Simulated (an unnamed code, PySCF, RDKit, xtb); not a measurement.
# C4H9BN2O: which of the isomers drawn lies lowest?, part 3 of 3

A sample of isomers of C4H9BN2O is drawn. Aim: find which of them has the lowest free energy at 298.15 K, then its properties. The sample is small against all isomers, and the most stable one of this formula need not be in it.

xtb, the unnamed code and PySCF; isolated molecules.

### 15 NMR shieldings (GIAO PBE0/pcSseg-1)

An in-house driver calls PySCF's response routines at GIAO PBE0/pcSseg-1; it has no typed input.

The log of the run:

```text
coarse grid: 14224 points
cycle   1  E = -366.9016212893  dE =  1.178e+00  |g| = 7.120e-01  |ddm| = 3.640e+00
cycle   2  E = -366.8340270810  dE =  6.759e-02  |g| = 9.499e-01  |ddm| = 1.089e+00
cycle   3  E = -367.0021832173  dE = -1.682e-01  |g| = 1.041e-01  |ddm| = 6.297e-01
cycle   4  E = -367.0040767225  dE = -1.894e-03  |g| = 4.338e-02  |ddm| = 1.068e-01
cycle   5  E = -367.0044470281  dE = -3.703e-04  |g| = 1.324e-02  |ddm| = 3.862e-02
cycle   6  E = -367.0044825689  dE = -3.554e-05  |g| = 4.239e-03  |ddm| = 1.186e-02
cycle   7  E = -367.0044864829  dE = -3.914e-06  |g| = 1.281e-03  |ddm| = 3.841e-03
final grid: 137584 points
cycle   8  E = -367.0568933530  dE = -4.074e-05  |g| = 1.035e-02  |ddm| = 3.045e-02
cycle   9  E = -367.0568728107  dE =  2.054e-05  |g| = 1.459e-02  |ddm| = 1.716e-02
cycle  10  E = -367.0569170100  dE = -4.420e-05  |g| = 1.412e-03  |ddm| = 9.718e-03
cycle  11  E = -367.0569174235  dE = -4.135e-07  |g| = 2.281e-04  |ddm| = 1.074e-03
cycle  12  E = -367.0569174333  dE = -9.732e-09  |g| = 7.907e-05  |ddm| = 2.236e-04
cycle  13  E = -367.0569174344  dE = -1.090e-09  |g| = 4.344e-05  |ddm| = 1.039e-04
cycle  14  E = -367.0569174348  dE = -4.638e-10  |g| = 8.834e-06  |ddm| = 3.913e-05
converged SCF energy = -367.0569174348

GIAO shielding tensors (ppm)
atom      isotropic    diamagn.    paramagn.     s11        s22        s33       span
  0 C       97.663     254.530    -156.868     12.616    112.764    167.608    154.992
  1 C       41.262     251.055    -209.793    -75.020     55.878    142.928    217.948
  2 C      137.269     244.409    -107.140    120.398    130.624    160.784     40.386
  3 C      139.285     243.317    -104.032    120.817    132.726    164.310     43.493
  4 B       78.002     197.345    -119.343     62.255     85.354     86.398     24.143
  5 N      147.107     329.976    -182.869     72.521    181.665    187.136    114.614
  6 N      201.591     325.624    -124.034    164.623    182.246    257.904     93.281
  7 O      263.913     388.820    -124.907    194.972    275.934    320.834    125.862
  8 H       27.437      30.445      -3.008     24.794     25.018     32.499      7.705
  9 H       27.253      28.295      -1.043     25.148     25.645     30.965      5.817
 10 H       24.444      32.125      -7.681     20.593     23.892     28.848      8.255
 11 H       28.024      29.771      -1.747     23.749     26.457     33.866     10.118
 12 H       28.094      29.092      -0.998     23.947     27.187     33.146      9.199
 13 H       28.010      27.020       0.989     23.772     26.097     34.160     10.389
 14 H       27.877      28.034      -0.156     22.850     26.366     34.416     11.566
 15 H       30.013      33.214      -3.201     22.469     27.904     39.666     17.197
 16 H       28.598      32.233      -3.634     21.247     24.960     39.587     18.340
```

Isotropic shieldings (absolute, not shifts):

| atoms | shielding (ppm) |
| --- | --- |
| C1 | 97.7 |
| C2 | 41.3 |
| C3 | 137.3 |
| C4 | 139.3 |
| B5 | 78.0 |
| N6 | 147.1 |
| N7 | 201.6 |
| O8 | 263.9 |
| H9 | 27.44 |
| H10 | 27.25 |
| H11 | 24.44 |
| H12 | 28.02 |
| H13 | 28.09 |
| H14 | 28.01 |
| H15 | 27.88 |
| H16 | 30.01 |
| H17 | 28.60 |

### 16 The cation at the same geometry (PBE0/def2-SVPD)

input.yaml

```yaml
crystal:
  periodic: [false, false, false]
  atoms:
    - symbol: C
      position_ang: [-1.624305, 1.352047, 2.584990]
    - symbol: C
      position_ang: [-1.166350, 0.564830, 1.589855]
    - symbol: C
      position_ang: [-0.099221, 2.368519, 0.278170]
    - symbol: C
      position_ang: [0.548517, 2.403971, -1.121739]
    - symbol: B
      position_ang: [0.202856, 0.153266, -0.500889]
    - symbol: "N"
      position_ang: [-0.476474, 0.976215, 0.471989]
    - symbol: "N"
      position_ang: [0.926089, 1.018318, -1.372803]
    - symbol: O
      position_ang: [0.119201, -1.210851, -0.484853]
    - symbol: H
      position_ang: [-1.474174, 2.434691, 2.595865]
    - symbol: H
      position_ang: [-2.169843, 0.907375, 3.418600]
    - symbol: H
      position_ang: [-1.328242, -0.519236, 1.615396]
    - symbol: H
      position_ang: [0.612446, 2.685664, 1.067240]
    - symbol: H
      position_ang: [-0.974530, 3.038476, 0.344582]
    - symbol: H
      position_ang: [1.414221, 3.088701, -1.142958]
    - symbol: H
      position_ang: [-0.178078, 2.772241, -1.873612]
    - symbol: H
      position_ang: [1.330544, 0.790091, -2.271183]
    - symbol: H
      position_ang: [0.624772, -1.634812, -1.185393]
basis:
  gaussian:
    orbitals: def2-SVPD
total_charge: 1
magnetization:
  spin_polarized: true
  initial_magnetization: 1
hamiltonian:
  xc: {name: PBE0}
```

Command:

```console
$ dft run input.yaml --threads 4 --pin off --max-ram 7830MiB --events-out events.jsonl --progress --plain --runs-dir runs
```

The log of the run, shortened:

```text
Warning: RAYON_NUM_THREADS=4 ignored (pool sized by the plan → 4); use --threads N
Functional definition: PBE0
  name "PBE0"
[...]
1946 factors; their error is unknown
[...]
mean field -9975.31392990 eV, -366.5860254133 hartree, gradient 1.8e-5 eV, S^2 0.777064; 0 other end points of the search recorded, 0 dependent functions left out
reference -9975.31397044 eV, -366.5860269030 hartree; 30, 29 occupied and 205, 206 virtual orbitals, 1946 factors
Total energy: -9975.31397044 eV, -366.5860269030 hartree
```

Wall time 10 s (4 threads of Arm Neoverse V1, shared host); peak memory 1 GiB.

Difference from the parent: 7.48 eV.

### 17 The anion at the same geometry (PBE0/def2-SVPD)

input.yaml

```yaml
crystal:
  periodic: [false, false, false]
  atoms:
    - {symbol: C, position_ang: [-1.624305, 1.352047, 2.584990]}
    - {symbol: C, position_ang: [-1.166350, 0.564830, 1.589855]}
    - {symbol: C, position_ang: [-0.099221, 2.368519, 0.278170]}
    - {symbol: C, position_ang: [0.548517, 2.403971, -1.121739]}
    - {symbol: B, position_ang: [0.202856, 0.153266, -0.500889]}
    - {symbol: N, position_ang: [-0.476474, 0.976215, 0.471989]}
    - {symbol: "N", position_ang: [0.926089, 1.018318, -1.372803]}
    - {symbol: O, position_ang: [0.119201, -1.210851, -0.484853]}
    - {symbol: H, position_ang: [-1.474174, 2.434691, 2.595865]}
    - {symbol: H, position_ang: [-2.169843, 0.907375, 3.418600]}
    - {symbol: H, position_ang: [-1.328242, -0.519236, 1.615396]}
    - {symbol: H, position_ang: [0.612446, 2.685664, 1.067240]}
    - {symbol: H, position_ang: [-0.974530, 3.038476, 0.344582]}
    - {symbol: H, position_ang: [1.414221, 3.088701, -1.142958]}
    - {symbol: H, position_ang: [-0.178078, 2.772241, -1.873612]}
    - {symbol: H, position_ang: [1.330544, 0.790091, -2.271183]}
    - {symbol: H, position_ang: [0.624772, -1.634812, -1.185393]}
basis:
  gaussian: {orbitals: def2-SVPD}
total_charge: -1
magnetization: {spin_polarized: true, initial_magnetization: 1}
hamiltonian: {xc: {name: PBE0}}
scf: {lower_state_search: off}
```

Command:

```console
$ dft run input.yaml --threads 4 --pin off --max-ram 7830MiB --events-out events.jsonl --progress --plain --runs-dir runs
```

The log of the run, shortened:

```text
Warning: RAYON_NUM_THREADS=4 ignored (pool sized by the plan → 4); use --threads N
Functional definition: PBE0
  name "PBE0"
[...]
1946 factors; their error is unknown
[...]
a density is far from that of the atoms, so the factors are made again for it
2369 factors; integrals over basis functions are off by at most 1.1e-3 eV
mean field -9981.85517031 eV, -366.8264115643 hartree, gradient 1.8e-6 eV, S^2 0.750121; 0 other end points of the search recorded, 0 dependent functions left out
reference -9981.85521791 eV, -366.8264133139 hartree; 31, 30 occupied and 204, 205 virtual orbitals, 2369 factors
Total energy: -9981.85521791 eV, -366.8264133139 hartree
Checks for a lower state left out: stability, starts, cluster_reference, orbital_swaps, neighbouring_geometries, increment
```

It took 14 s on 4 threads of Arm Neoverse V1, shared host; peak memory 0.95 GiB.

Parent less the species with the added electron: -0.94 eV. The extra electron isn't bound at this geometry, so the number measures the basis, not the molecule.

### 18 The triplet at the same geometry (PBE0/def2-SVPD)

input.yaml, as its differences from that of step 17:

```diff
@@ -9,3 +9,3 @@
     - {symbol: N, position_ang: [-0.476474, 0.976215, 0.471989]}
-    - {symbol: "N", position_ang: [0.926089, 1.018318, -1.372803]}
+    - {symbol: N, position_ang: [0.926089, 1.018318, -1.372803]}
     - {symbol: O, position_ang: [0.119201, -1.210851, -0.484853]}
@@ -21,6 +21,8 @@
 basis:
-  gaussian: {orbitals: def2-SVPD}
-total_charge: -1
-magnetization: {spin_polarized: true, initial_magnetization: 1}
-hamiltonian: {xc: {name: PBE0}}
-scf: {lower_state_search: off}
+  gaussian:
+    orbitals: def2-SVPD
+magnetization:
+  spin_polarized: true
+  initial_magnetization: 2
+hamiltonian:
+  xc: {name: PBE0}
```

Command:

```console
$ dft run input.yaml --threads 4 --pin off --max-ram 7830MiB --events-out events.jsonl --progress --plain --runs-dir runs
```

The log of the run, shortened:

```text
Warning: RAYON_NUM_THREADS=4 ignored (pool sized by the plan → 4); use --threads N
Functional definition: PBE0
  name "PBE0"
[...]
1946 factors; their error is unknown
[...]
mean field -9978.84480052 eV, -366.7157825150 hartree, gradient 6.1e-5 eV, S^2 2.007618; 1 other end points of the search recorded, 0 dependent functions left out
reference -9978.84484487 eV, -366.7157841452 hartree; 31, 29 occupied and 204, 206 virtual orbitals, 1946 factors
Total energy: -9978.84484487 eV, -366.7157841452 hartree
```

It took 13 s on 4 threads of Arm Neoverse V1, shared host; peak memory 1 GiB.

It lies 3.95 eV above the singlet.

### 19 Results

The summary covers parts 1 to 3.

| quantity | value |
| --- | --- |
| lowest structure found | C=CN1CCNB1O, singlet |
| next finalist | CC(=O)N1BNCC1, singlet, 12.2 kcal/mol higher in G |
| share at equilibrium, among the finalists | 100.0 % |
| funnel | 32 starts, 27 minima at GFN2-xTB, 8 screening runs, 3 relaxed, 3 ranked |
| dipole moment (PBE0/def2-SVPD) | 3.37 D |
| HOMO energy (PBE0/def2-SVPD) | -5.68 eV |
| LUMO energy (PBE0/def2-SVPD) | 0.00 eV |
| HOMO–LUMO gap (PBE0/def2-SVPD) | 5.68 eV |
| lowest excitation (TD-PBE0/def2-SVPD) | 4.78 eV (f = 0.006) |
| strongest of the states computed, same level | 6.02 eV (f = 0.453) |
| lowest triplet excitation, same level, Tamm-Dancoff | 3.98 eV |
| vertical ionisation energy | 7.48 eV |
| vertical electron affinity | -0.94 eV (unbound: the value depends on the basis) |
| vertical triplet less singlet | +3.95 eV |

What this shows: `C=CN1CCNB1O` comes out lowest. Among the finalists first place is clear (12.2 kcal/mol); structures outside the list aren't covered. HF/STO-3G, r2SCAN-D4/def2-SVP, r2SCAN-D4/def2-SVP, relaxed, HF/def2-SVP and MP2/def2-SVP already put its bonding pattern lowest among the structures in one piece; GFN2-xTB favours the singlet CC(=O)N1BNCC1. One minimum inside the window was never screened. Lowest found is not proven lowest: the search is finite, and each finalist counts with one conformer. Only 9 drawn patterns were tried, so whole families of isomers are missing, and the result ranks this sample alone.
